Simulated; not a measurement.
# P3Pb: one candidate structure, part 2 of 3

Where does P3Pb go from the start given, Ni3Sn (D0_19) type (P6_3/mmc, No. 194)?

DFT r2SCAN, scalar-relativistic, plane waves, PAW. The steps go on from the part before.

**4. Relaxing cell and atoms**

Contents of input.yaml:

```yaml
crystal:
  lattice:
    - [6.1971839398, 0.0, 0.0]
    - [-3.0985919699, 5.3669187238, 0.0]
    - [0.0, 0.0, 4.8068582036]
  atoms:
    - { symbol: P, position: [0.8733622073, 0.7467244146, 0.25] }
    - { symbol: P, position: [0.1266377927, 0.8733622073, 0.75] }
    - { symbol: P, position: [0.2532755854, 0.1266377927, 0.25] }
    - { symbol: P, position: [0.1266377927, 0.2532755854, 0.75] }
    - { symbol: P, position: [0.8733622073, 0.1266377927, 0.25] }
    - { symbol: P, position: [0.7467244146, 0.8733622073, 0.75] }
    - { symbol: Pb, position: [0.3333333333, 0.6666666667, 0.25] }
    - { symbol: Pb, position: [0.6666666667, 0.3333333333, 0.75] }
basis:
  ecutwfc: 500
kpoints:
  mp_grid: { grid: [6, 6, 8] }
hamiltonian:
  xc: r2scan
scf:
  occupations: { method: gaussian, width: 0.1 }
output:
  forces: true
  stress: true
  eigenvalues: true
relax:
  adjacent_minimum: "off"
  f_tol: 0.01
  max_steps: 80
  cell: { stress_tol: 0.05 }
```

Run with:

```
$ dft run input.yaml --threads 1 --pin off --max-ram 2560MiB --backend cpu --events-out ev --progress --plain --runs-dir out
```

The log of the run:

```text
Warning: RAYON_NUM_THREADS=1 ignored (pool sized by the plan → 1); use --threads N
Engine: dft, x86_64-unknown-linux-gnu
Pseudopotentials: kind: paw
Pseudopotential: P, paw, valence charge 5, recommended cutoff 500 eV (meta_gga), P.paw
Pseudopotential: Pb, paw, valence charge 14, recommended cutoff 500 eV (meta_gga), Pb.paw
Functional definition: r2SCAN
  parameter k0 = 0.174
  parameter k1 = 0.065
  parameter a1 = 4.9479
  exchange = r2scan_x(k0 = k0, k1 = k1, a1 = a1)
  correlation = r2scan_c
Crystal: 8 atoms, lattice volume = 159.875 Å³
Basis set: ecut = 500 eV, 4049 PW (Γ), exchange–correlation on 192×192×144 points (64 copies of the dense FFT grid, shifted against one another)
Bands: 37, of which v1, the nominal top of the filled ones, is band 29 counted from 1 (28 counted from 0)
Symmetry: 24 space group operations
Space group: P63/mmc (ITA 194), of the structure as read, at distance tolerance 5.4e-5 Å
k-points: 35 of 288
Non-local potential: P, projectors of the file, l = 0: 2, l = 1: 2, l = 2: 2
Non-local potential: Pb, projectors of the file, l = 0: 2, l = 1: 2, l = 2: 2, l = 3: 2
PAW form: soft (Blöchl's): semilocal exchange-correlation on the pseudo side does not see the compensation charge
PAW frozen core: P, regenerated for the run's functional (the file was generated under x = pbe(κ = 0.804, μ = 0.2195149727645171), c = pbe(β = 0.06672455060314922))
PAW frozen core: Pb, regenerated for the run's functional (the file was generated under x = pbe(κ = 0.804, μ = 0.2195149727645171), c = pbe(β = 0.06672455060314922))
PAW one-centre angular grid: P, 302 points (default); XC on 160 Gauss nodes
PAW one-centre angular grid: Pb, 590 points (default); XC on 160 Gauss nodes
Initial density: superposition of atomic densities (neutral atoms: chi_scale 0, normalization atom), corrected by the library's trained network
Initial wavefunctions: pseudopotential atomic-orbital guess
Functional: x = r2scan, c = r2scan; τ floored in thin density (d = 2e-4 eV/Å³)
SCF iter   1: F=—  HF=-28391.652635 eV  |F-HF|=—  |Δ(HF+E_count)|=         —  Δρ=6.41e-3  dr2=7.48e-2  dr2_τ=2.52e-2  ethr=1.77e-3  ⟨swp⟩=8.3  Hψ=6737  notcnv=0
preconditioner: auto → Kerker (q_TF=auto, 2.304 Å⁻¹)  [metal: Δε(μ)=0.005 eV  Ē_g=12.382 eV  σ=0.100 eV  W_gap=0.03  n_scr=26 (ndim 8)  ℏωp=22.4 eV  f_vac=0.000  D(μ)=6.81/eV (n_scr^D=58)]
SCF iter   2: F=—  HF=-28391.724507 eV  |F-HF|=—  |Δ(HF+E_count)|=   7.19e-2  Δρ=3.27e-3  dr2=1.14e-2  dr2_τ=6.44e-4  ethr=1.29e-4  ⟨swp⟩=2.0  Hψ=2443  notcnv=0  defer=76
SCF iter   3: F=—  HF=-28391.726644 eV  |F-HF|=—  |Δ(HF+E_count)|=   2.14e-3  Δρ=1.01e-3  dr2=1.21e-3  dr2_τ=8.68e-5  ethr=1.96e-5  ⟨swp⟩=2.2  Hψ=2211  notcnv=0  defer=76
SCF iter   4: F=—  HF=-28391.727295 eV  |F-HF|=—  |Δ(HF+E_count)|=   6.51e-4  Δρ=2.51e-4  dr2=1.20e-4  dr2_τ=1.39e-5  ethr=2.08e-6  ⟨swp⟩=2.0  Hψ=1834  notcnv=0  defer=76
SCF iter   5: F=—  HF=-28391.727343 eV  |F-HF|=—  |Δ(HF+E_count)|=   4.80e-5  Δρ=7.84e-5  dr2=1.99e-5  dr2_τ=1.90e-7  ethr=2.07e-7  ⟨swp⟩=2.0  Hψ=1861  notcnv=0  defer=76
SCF iter   6: F=—  HF=-28391.727323 eV  |F-HF|=—  |Δ(HF+E_count)|=   2.06e-5  Δρ=2.34e-5  dr2=1.17e-6  dr2_τ=3.04e-8  ethr=3.42e-8  ⟨swp⟩=2.4  Hψ=2312  notcnv=0  defer=76
SCF iter   7: F=-28391.727323 eV  HF=-28391.727323 eV  |F-HF|=9.26e-9  |Δ(HF+E_count)|=   3.18e-9  Δρ=3.67e-6  dr2=2.59e-8  dr2_τ=1.16e-9  ethr=1.72e-10  ⟨swp⟩=9.5  Hψ=8106  notcnv=0
SCF 1 converged in 7 iterations: F = -28391.727323 eV  dr2 = 2.59e-8
relax step   1: F+E_penalty+E_count = -28391.72732283 eV  Δ(F+E_penalty+E_count) = +0.000e0 eV  max|allowed force component| = 2.900e-1 eV/Å  Δτ_max = 0.0000 Å  P = +1.717 GPa  Ω = 159.875 Å³  (7 SCF iters, dr2 threshold 1.00e-7 eV, accepted)
Crystal: 8 atoms, lattice volume = 167.635 Å³
Basis set: ecut = 500 eV, 4303 PW (Γ), exchange–correlation on 192×192×144 points (64 copies of the dense FFT grid, shifted against one another)
Initial density: handed on by an earlier stage of this run
Initial wavefunctions: those handed on with the density
iter 1 solved again at ethr=2.11e-5 eV; its pass at ethr=3.10e-3 eV (dr2=1.22e-2 eV) is discarded
SCF iter   1: F=—  HF=-28391.799795 eV  |F-HF|=—  |Δ(HF+E_count)|=         —  Δρ=2.08e-3  dr2=1.24e-2  dr2_τ=4.47e-2  ethr=2.11e-5  ⟨swp⟩=2.2  Hψ=8832  notcnv=0
preconditioner: auto → Kerker (q_TF=auto, 2.286 Å⁻¹)  [metal: Δε(μ)=0.053 eV  Ē_g=12.212 eV  σ=0.100 eV  W_gap=0.28  n_scr=26 (ndim 8)  ℏωp=21.8 eV  f_vac=0.000  D(μ)=5.74/eV (n_scr^D=44)]
SCF iter   2: F=—  HF=-28391.962889 eV  |F-HF|=—  |Δ(HF+E_count)|=   1.63e-1  Δρ=1.15e-3  dr2=1.77e-3  dr2_τ=1.99e-4  ethr=2.11e-5  ⟨swp⟩=2.5  Hψ=2625  notcnv=0
SCF iter   3: F=—  HF=-28391.963310 eV  |F-HF|=—  |Δ(HF+E_count)|=   4.21e-4  Δρ=7.38e-4  dr2=7.61e-4  dr2_τ=1.99e-5  ethr=3.05e-6  ⟨swp⟩=2.0  Hψ=1503  notcnv=0
SCF iter   4: F=—  HF=-28391.963678 eV  |F-HF|=—  |Δ(HF+E_count)|=   3.69e-4  Δρ=1.02e-4  dr2=2.49e-5  dr2_τ=4.86e-7  ethr=1.31e-6  ⟨swp⟩=2.0  Hψ=2127  notcnv=0
SCF iter   5: F=—  HF=-28391.963693 eV  |F-HF|=—  |Δ(HF+E_count)|=   1.48e-5  Δρ=4.07e-5  dr2=5.43e-6  dr2_τ=8.79e-8  ethr=4.29e-8  ⟨swp⟩=2.4  Hψ=2383  notcnv=0
SCF iter   6: F=—  HF=-28391.963695 eV  |F-HF|=—  |Δ(HF+E_count)|=   1.45e-6  Δρ=2.13e-5  dr2=1.68e-6  dr2_τ=1.38e-8  ethr=9.37e-9  ⟨swp⟩=2.7  Hψ=2182  notcnv=0
SCF iter   7: F=-28391.963695 eV  HF=-28391.963695 eV  |F-HF|=1.37e-7  |Δ(HF+E_count)|=   1.43e-7  Δρ=8.77e-6  dr2=3.01e-7  dr2_τ=2.97e-9  ethr=1.38e-9  ⟨swp⟩=8.2  Hψ=6095  notcnv=0
the search or the solves at the SCF's close seem to have found levels that the self-consistency loop had missed (the run counts 1). By its estimate they hold under 1e-12 electrons; where the run keeps them, the occupations were computed again with them
SCF 2 converged in 7 iterations: F = -28391.963695 eV  dr2 = 3.01e-7
relax step   2: F+E_penalty+E_count = -28391.96369459 eV  Δ(F+E_penalty+E_count) = -2.364e-1 eV  max|allowed force component| = 3.726e-1 eV/Å  Δτ_max = 0.0144 Å  P = -0.727 GPa  Ω = 167.635 Å³  energy of the carried Pulay correction = -5.987e-4 eV  (7 SCF iters, dr2 threshold 8.00e-7 eV, accepted)
Crystal: 8 atoms, lattice volume = 171.085 Å³
Basis set: ecut = 500 eV, 4363 PW (Γ), exchange–correlation on 192×192×144 points (64 copies of the dense FFT grid, shifted against one another)
iter 1 solved again at ethr=4.61e-4 eV; its pass at ethr=3.10e-3 eV (dr2=2.67e-1 eV) is discarded
SCF iter   1: F=—  HF=-28391.961205 eV  |F-HF|=—  |Δ(HF+E_count)|=         —  Δρ=6.68e-3  dr2=2.71e-1  dr2_τ=8.57e-2  ethr=4.61e-4  ⟨swp⟩=1.4  Hψ=8822  notcnv=0
preconditioner: auto → Kerker (q_TF=auto, 2.278 Å⁻¹)  [metal: Δε(μ)=0.007 eV  Ē_g=12.283 eV  σ=0.100 eV  W_gap=0.04  n_scr=26 (ndim 8)  ℏωp=21.6 eV  f_vac=0.000  D(μ)=4.57/eV (n_scr^D=26)]
SCF iter   2: F=—  HF=-28392.051944 eV  |F-HF|=—  |Δ(HF+E_count)|=   9.07e-2  Δρ=3.53e-3  dr2=6.22e-2  dr2_τ=6.73e-4  ethr=4.61e-4  ⟨swp⟩=2.4  Hψ=2053  notcnv=0
SCF iter   3: F=—  HF=-28392.040390 eV  |F-HF|=—  |Δ(HF+E_count)|=   1.16e-2  Δρ=8.19e-4  dr2=3.38e-3  dr2_τ=9.39e-5  ethr=1.07e-4  ⟨swp⟩=2.0  Hψ=1712  notcnv=0
SCF iter   4: F=—  HF=-28392.040252 eV  |F-HF|=—  |Δ(HF+E_count)|=   1.38e-4  Δρ=2.97e-4  dr2=2.18e-4  dr2_τ=6.54e-6  ethr=5.83e-6  ⟨swp⟩=2.1  Hψ=1896  notcnv=0
SCF iter   5: F=—  HF=-28392.040304 eV  |F-HF|=—  |Δ(HF+E_count)|=   5.16e-5  Δρ=5.61e-5  dr2=6.64e-6  dr2_τ=1.80e-7  ethr=3.76e-7  ⟨swp⟩=2.4  Hψ=2118  notcnv=0  defer=1
SCF iter   6: F=-28392.040310 eV  HF=-28392.040310 eV  |F-HF|=1.66e-7  |Δ(HF+E_count)|=   6.00e-6  Δρ=1.67e-5  dr2=6.22e-7  dr2_τ=7.97e-9  ethr=1.38e-9  ⟨swp⟩=10.9  Hψ=7383  notcnv=0
SCF 3 converged in 6 iterations: F = -28392.040310 eV  dr2 = 6.22e-7
relax step   3: F+E_penalty+E_count = -28392.04030988 eV  Δ(F+E_penalty+E_count) = -7.662e-2 eV  max|allowed force component| = 6.018e-1 eV/Å  Δτ_max = 0.0583 Å  P = +2.449 GPa  Ω = 171.085 Å³  energy of the carried Pulay correction = -8.558e-4 eV  (6 SCF iters, dr2 threshold 8.00e-7 eV, accepted)
[... 11 lines left out ...]
relax step   4: F+E_penalty+E_count = -28392.22857918 eV  Δ(F+E_penalty+E_count) = -1.883e-1 eV  max|allowed force component| = 3.643e-1 eV/Å  Δτ_max = 0.0173 Å  P = +0.832 GPa  Ω = 175.733 Å³  energy of the carried Pulay correction = -1.194e-3 eV  (6 SCF iters, dr2 threshold 8.00e-7 eV, accepted)
[... 11 lines left out ...]
relax step   5: F+E_penalty+E_count = -28392.23787655 eV  Δ(F+E_penalty+E_count) = -9.297e-3 eV  max|allowed force component| = 4.063e-1 eV/Å  Δτ_max = 0.0409 Å  P = -1.135 GPa  Ω = 176.290 Å³  energy of the carried Pulay correction = -1.234e-3 eV  (6 SCF iters, dr2 threshold 8.00e-7 eV, accepted)
[... 11 lines left out ...]
relax step   6: F+E_penalty+E_count = -28392.26447149 eV  Δ(F+E_penalty+E_count) = -2.659e-2 eV  max|allowed force component| = 6.263e-2 eV/Å  Δτ_max = 0.0157 Å  P = +0.460 GPa  Ω = 175.410 Å³  energy of the carried Pulay correction = -1.171e-3 eV  (6 SCF iters, dr2 threshold 8.00e-7 eV, accepted)
[... 8 lines left out ...]
relax step   7: F+E_penalty+E_count = -28392.26646973 eV  Δ(F+E_penalty+E_count) = -1.998e-3 eV  max|allowed force component| = 7.963e-3 eV/Å  Δτ_max = 0.0005 Å  P = +0.033 GPa  Ω = 176.223 Å³  energy of the carried Pulay correction = -1.229e-3 eV  (4 SCF iters, dr2 threshold 8.00e-7 eV, accepted)
[... 10 lines left out ...]
relax step   8: F+E_penalty+E_count = -28392.26650853 eV  Δ(F+E_penalty+E_count) = -3.880e-5 eV  max|allowed force component| = 1.391e-3 eV/Å  Δτ_max = 0.0008 Å  P = +0.007 GPa  Ω = 176.436 Å³  energy of the carried Pulay correction = -1.244e-3 eV  (5 SCF iters, dr2 threshold 8.44e-9 eV, accepted)
Basis set: ecut = 500 eV, 4425 PW (Γ), exchange–correlation on 180×180×180 points (64 copies of the dense FFT grid, shifted against one another)
Initial wavefunctions: pseudopotential atomic-orbital guess (no wavefunctions were taken with the density)
iter 1 solved again at ethr=7.64e-7 eV; its pass at ethr=3.10e-3 eV (dr2=4.43e-4 eV) is discarded
SCF iter   1: F=—  HF=-28392.268708 eV  |F-HF|=—  |Δ(HF+E_count)|=         —  Δρ=1.11e-4  dr2=3.01e-6  dr2_τ=1.46e-5  ethr=7.64e-7  ⟨swp⟩=4.3  Hψ=10748  notcnv=0
preconditioner: auto → Kerker (q_TF=auto, 2.267 Å⁻¹)  [metal: Δε(μ)=0.016 eV  Ē_g=12.167 eV  σ=0.100 eV  W_gap=0.09  n_scr=28 (ndim 8)  ℏωp=21.3 eV  f_vac=0.000  D(μ)=3.80/eV (n_scr^D=20)]
SCF iter   2: F=—  HF=-28392.268687 eV  |F-HF|=—  |Δ(HF+E_count)|=   2.11e-5  Δρ=5.88e-5  dr2=7.84e-7  dr2_τ=7.67e-7  ethr=5.19e-9  ⟨swp⟩=2.8  Hψ=2474  notcnv=0
SCF iter   3: F=—  HF=-28392.268695 eV  |F-HF|=—  |Δ(HF+E_count)|=   7.98e-6  Δρ=7.31e-6  dr2=2.15e-8  dr2_τ=1.03e-8  ethr=1.35e-9  ⟨swp⟩=2.5  Hψ=2364  notcnv=0
SCF iter   4: F=—  HF=-28392.268695 eV  |F-HF|=—  |Δ(HF+E_count)|=   1.12e-7  Δρ=7.53e-7  dr2=1.19e-9  dr2_τ=1.15e-10  ethr=3.71e-11  ⟨swp⟩=2.9  Hψ=2628  notcnv=0
SCF iter   5: F=-28392.268695 eV  HF=-28392.268695 eV  |F-HF|=7.28e-12  |Δ(HF+E_count)|=  5.09e-10  Δρ=2.09e-7  dr2=6.79e-11  dr2_τ=3.42e-12  ethr=1.00e-12  ⟨swp⟩=7.4  Hψ=7391  notcnv=0
SCF 9 converged in 5 iterations: F = -28392.268695 eV  dr2 = 6.79e-11
relax step   9: F+E_penalty+E_count = -28392.26869498 eV  Δ(F+E_penalty+E_count) = -2.186e-3 eV  max|allowed force component| = 1.554e-3 eV/Å  Δτ_max = 0.0000 Å  P = +0.018 GPa  Ω = 176.436 Å³  stress off target by 4.46e-2 GPa  SCF on the basis re-selected at this cell (its energy is not comparable with the rows above)  (5 SCF iters)
basis re-selected at this cell: Δ(F+E_penalty+E_count) = -2.186e-3 eV, ΔP = +0.011 GPa vs the last step (what re-selecting the basis moved, of the pressure what is left beyond the Pulay correction that the steps carried, after the strain that the cell walked since its last selection, with what the two solves' SCF thresholds leave and, on support functions, any second-order correction that the steps lacked; it is no measure of the basis error at this ecutwfc). The dense FFT grid was sized anew with the basis: this SCF ran on 45×45×45 points, the steps before it on 48×48×36, so part of this shift can come from that change (see relax.cell in the input reference). This SCF's stress stands 4.46e-2 GPa from its target on what of the cell is left free (relax.cell.stress_tol is 5.00e-2 GPa) and its largest allowed force component is 1.55e-3 eV/Å (relax.f_tol is 1.00e-2 eV/Å): within both
SCF converged after 5 iterations
Free energy (F): -28392.268695 eV
Harris-Foulkes:  -28392.268695 eV  (|F-HF|=7.28e-12)
Internal energy: -28392.249671 eV  (E = F + TS)
E sigma→0 (E₀):  -28392.259183 eV
Entropy (-TS):   -0.019024 eV (-2.378 meV/atom)
Fermi energy:    8.911317 eV
--- Per-component energies (eV) ---
  E_band       = -104.488450
  E_kinetic    = 988.105877
  E_local      = -2730.914637  (includes V_loc(G=0)·N_el)
  E_nonlocal   = 901.278524
  E_hartree    = 1050.881916
  E_xc         = -762.407247
  E_vxc        = -675.420238  (∫ρ·V_xc dr)
  E_paw        = -24318.897522  (= ΣΔE_a)
  E_vpaw       = -728.571108  (= ΣTr[D̂ρ^β])
  E_aug_tail   = 0.000041  (compensation charges beyond the density's cutoff)
  E_vtau       = 39.269264  (kinetic-family band-sum trace: ∫τ·v_τ [+ j·A + Jᵃ·Aᵃ] dr)
  E_ewald      = -3521.682576
  E_core_change = 1.385952  (= ΣΔE_core)
  E_smearing   = -0.019024  (= −TS)
  E_closure    = -0.000000  (closes the sum)
  Σ components = -28392.268695   (vs F -28392.268695, Δ=0.00e0)
--- Forces (eV/Å), atoms counted from 1 ---
  atom   1  P      0.00000000     0.00155363     0.00000000
  atom   2  P     -0.00134548     0.00077681     0.00000000
  atom   3  P     -0.00134548    -0.00077681     0.00000000
  atom   4  P      0.00000000    -0.00155363    -0.00000000
  atom   5  P      0.00134548    -0.00077681    -0.00000000
  atom   6  P      0.00134548     0.00077681    -0.00000000
  atom   7  Pb     0.00000000     0.00000000     0.00000000
  atom   8  Pb     0.00000000    -0.00000000    -0.00000000
  max |Σ_I F_I| component: 5.55e-17 eV/Å
--- Stress (GPa, compression-positive) ---
        0.004650       0.000000       0.000000
       -0.000000       0.004650       0.000000
        0.000000       0.000000       0.044620
  P = ⅓ Tr σ = 0.0180 GPa (0.180 kbar)
--- Band table (eV; the first three rows and the last of 35) ---
  k-point 0: bands = ["-9.5346", "-9.5320", "-9.5320", "-9.5214", "-9.5214", "-9.5135", "-9.4957", "-9.4957", "-9.4739", "-9.4739", "-7.3897", "-5.1043", "-1.7886", "-1.7886", "-0.9038", "0.3537", "0.4608", "0.4608", "1.3661", "2.8361", "2.8361", "4.0325", "5.1118", "5.1429", "5.1429", "5.9431", "5.9431", "8.4045", "9.3749", "10.0053", "10.0053", "10.3083", "10.6196", "10.7281", "10.7281", "11.8133", "11.8133"]
  k-point 1: bands = ["-9.5335", "-9.5327", "-9.5327", "-9.5225", "-9.5225", "-9.5140", "-9.4940", "-9.4940", "-9.4741", "-9.4741", "-7.3296", "-5.2436", "-1.7283", "-1.7283", "-0.8555", "0.3103", "0.3330", "0.3330", "1.6409", "2.8526", "2.8526", "3.9621", "4.9581", "4.9786", "4.9786", "6.2339", "6.2339", "8.6744", "9.0571", "10.0810", "10.0810", "10.3598", "10.4507", "10.8324", "10.8324", "11.7668", "11.7668"]
  k-point 2: bands = ["-9.5338", "-9.5338", "-9.5304", "-9.5256", "-9.5256", "-9.5154", "-9.4897", "-9.4897", "-9.4750", "-9.4750", "-7.1517", "-5.5972", "-1.5500", "-1.5500", "-0.7161", "-0.0038", "-0.0038", "0.1914", "2.3629", "2.9609", "2.9609", "3.8716", "4.5715", "4.5715", "4.5867", "6.9890", "6.9890", "7.9129", "9.3533", "10.1691", "10.1691", "10.5115", "10.5692", "11.0212", "11.0212", "11.6309", "11.6309"]
  k-point 34: bands = ["-9.5321", "-9.5321", "-9.5185", "-9.5185", "-9.5081", "-9.5081", "-9.4885", "-9.4885", "-9.4868", "-9.4868", "-6.2669", "-6.2669", "-2.2057", "-2.2057", "-1.6496", "-1.6496", "1.0357", "1.0357", "3.8909", "3.8909", "4.3798", "4.3798", "5.3372", "5.3372", "6.1842", "6.1842", "8.2347", "8.2347", "8.5720", "8.5720", "8.7139", "8.7139", "9.5108", "9.5108", "11.1534", "11.1534", "11.6966"]
--- Relaxed structure (8 steps of the walk, 8 accepted, 1 SCFs on fresh bases) ---
  F+E_penalty+E_count = -28392.26869498 eV   max|allowed force component| = 1.554e-3 eV/Å   (the final SCF, on the basis selected at the relaxed cell)
  cell:  # Å, volume = 176.4363 Å³
    - [6.042212250349445, -8.521440326637678e-34, 0.0]
    - [-3.0211061251747227, 5.23270930386016, 0.0]
    - [0.0, 0.0, 5.5804002716534]
  atoms:
    - { symbol: P, position: [0.876282413652892, 0.752564827305784, 0.25] }
    - { symbol: P, position: [0.12371758634710794, 0.8762824136528918, 0.7499999999999999] }
    - { symbol: P, position: [0.2474351726942161, 0.12371758634710806, 0.25] }
    - { symbol: P, position: [0.12371758634710806, 0.2474351726942161, 0.7499999999999999] }
    - { symbol: P, position: [0.876282413652892, 0.12371758634710806, 0.25] }
    - { symbol: P, position: [0.7525648273057839, 0.8762824136528918, 0.7499999999999999] }
    - { symbol: Pb, position: [0.3333333333333333, 0.6666666666666667, 0.25] }
    - { symbol: Pb, position: [0.6666666666666669, 0.3333333333333333, 0.7499999999999999] }
```

Wall time 3.3 min (1 thread of Intel Xeon Platinum 8488C (Sapphire Rapids), shared host); peak memory 0.96 GiB.

Relaxation path:

```
step  energy from step 1 (eV/cell)  largest force component (eV/Å)  pressure (GPa)  volume (Å³)
   1                        0.0000                          0.2900            1.72       159.88
   2                       -0.2364                          0.3726           -0.73       167.64
   3                       -0.3130                          0.6018            2.45       171.08
   4                       -0.5013                          0.3643            0.83       175.73
   5                       -0.5106                          0.4063           -1.14       176.29
   6                       -0.5371                          0.0626            0.46       175.41
   7                       -0.5391                          0.0080            0.03       176.22
   8                       -0.5392                          0.0014            0.01       176.44
   9                       -0.5414                          0.0016            0.02       176.44
```

Step 1 is the start. Step 9 repeats the geometry before it on a plane-wave basis chosen anew for that cell, so its energy need not be comparable with the rows above.

|  | before | after | change |
| --- | --- | --- | --- |
| a (Å) | 6.197 | 6.042 | -2.5 % |
| b (Å) | 6.197 | 6.042 | -2.5 % |
| c (Å) | 4.807 | 5.580 | +16.1 % |
| volume (Å³/atom) | 19.98 | 22.05 | +10.4 % |
| shortest distance (Å) | 2.354 | 2.243 | -4.7 % |
| space group (0.01 Å) | P6_3/mmc | P6_3/mmc | same |

Forces and stress were held to the start's 24 operations: a distortion of lower symmetry was not tested.

**5. Changed: mp_grid.grid [2, 2, 3], xc pbesol, ecutwfc left out**

Contents of input.yaml:

```yaml
crystal:
  lattice:
    - [6.0422122503, 0.0, 0.0]
    - [-3.0211061252, 5.2327093039, 0.0]
    - [0.0, 0.0, 5.5804002717]
  atoms:
    - { symbol: P, position: [0.8762824137, 0.7525648273, 0.25] }
    - { symbol: P, position: [0.1237175863, 0.8762824137, 0.75] }
    - { symbol: P, position: [0.2474351727, 0.1237175863, 0.25] }
    - { symbol: P, position: [0.1237175863, 0.2474351727, 0.75] }
    - { symbol: P, position: [0.8762824137, 0.1237175863, 0.25] }
    - { symbol: P, position: [0.7525648273, 0.8762824137, 0.75] }
    - { symbol: Pb, position: [0.3333333333, 0.6666666667, 0.25] }
    - { symbol: Pb, position: [0.6666666667, 0.3333333333, 0.75] }
kpoints:
  mp_grid: { grid: [2, 2, 3] }
hamiltonian:
  xc: pbesol
scf:
  occupations: { method: gaussian, width: 0.1 }
output:
  forces: true
  eigenvalues: true
  stress: true
```

Run with:

```
$ dft run input.yaml --threads 1 --pin off --max-ram 2560MiB --backend cpu --events-out ev --progress --plain --runs-dir out
```

The log of the run, cut to the lines that bear on the results:

```text
Warning: RAYON_NUM_THREADS=1 ignored (pool sized by the plan → 1); use --threads N
[...]
[... 1 set-up line as earlier in the session ...]
Pseudopotential: P, paw, valence charge 5, recommended cutoff 420 eV (normal), P.paw
Pseudopotential: Pb, paw, valence charge 14, recommended cutoff 420 eV (normal), Pb.paw
Functional definition: PBEsol
[...]
Crystal: 8 atoms, lattice volume = 176.436 Å³
[...]
  atom   4  P      0.00000000    -0.31461607     0.00000000
  atom   5  P      0.27246551    -0.15730804     0.00000000
  atom   6  P      0.27246551     0.15730804     0.00000000
  atom   7  Pb     0.00000000    -0.00000000     0.00000000
  atom   8  Pb    -0.00000000     0.00000000     0.00000000
[...]
--- Stress (GPa, compression-positive) ---
       -4.336883      -0.000000       0.000000
       -0.000000      -4.336883       0.000000
        0.000000       0.000000      -4.059516
  P = ⅓ Tr σ = -4.2444 GPa (-42.444 kbar)
--- Band table (eV) ---
[...]
```

Wall time 2 s (1 thread of Intel Xeon Platinum 8488C (Sapphire Rapids), shared host); peak memory 0.42 GiB.

```tsv
run	ending	energy change	pressure (GPa)	gap (eV)	force (eV/Å)	cycles	time
step 4	converged	-	0.0	0.00	0.00	-	3.3 min
variant	converged	not comparable	-4.2	0.00	0.31	7	2 s
```

After a change of functional the difference of the totals has no physical meaning; the pressure goes from 0.0 to -4.2 GPa and the largest force goes from 0.00 to 0.31 eV/Å. The k-point mesh and cutoff changed too.

[end of part 2 of 3]
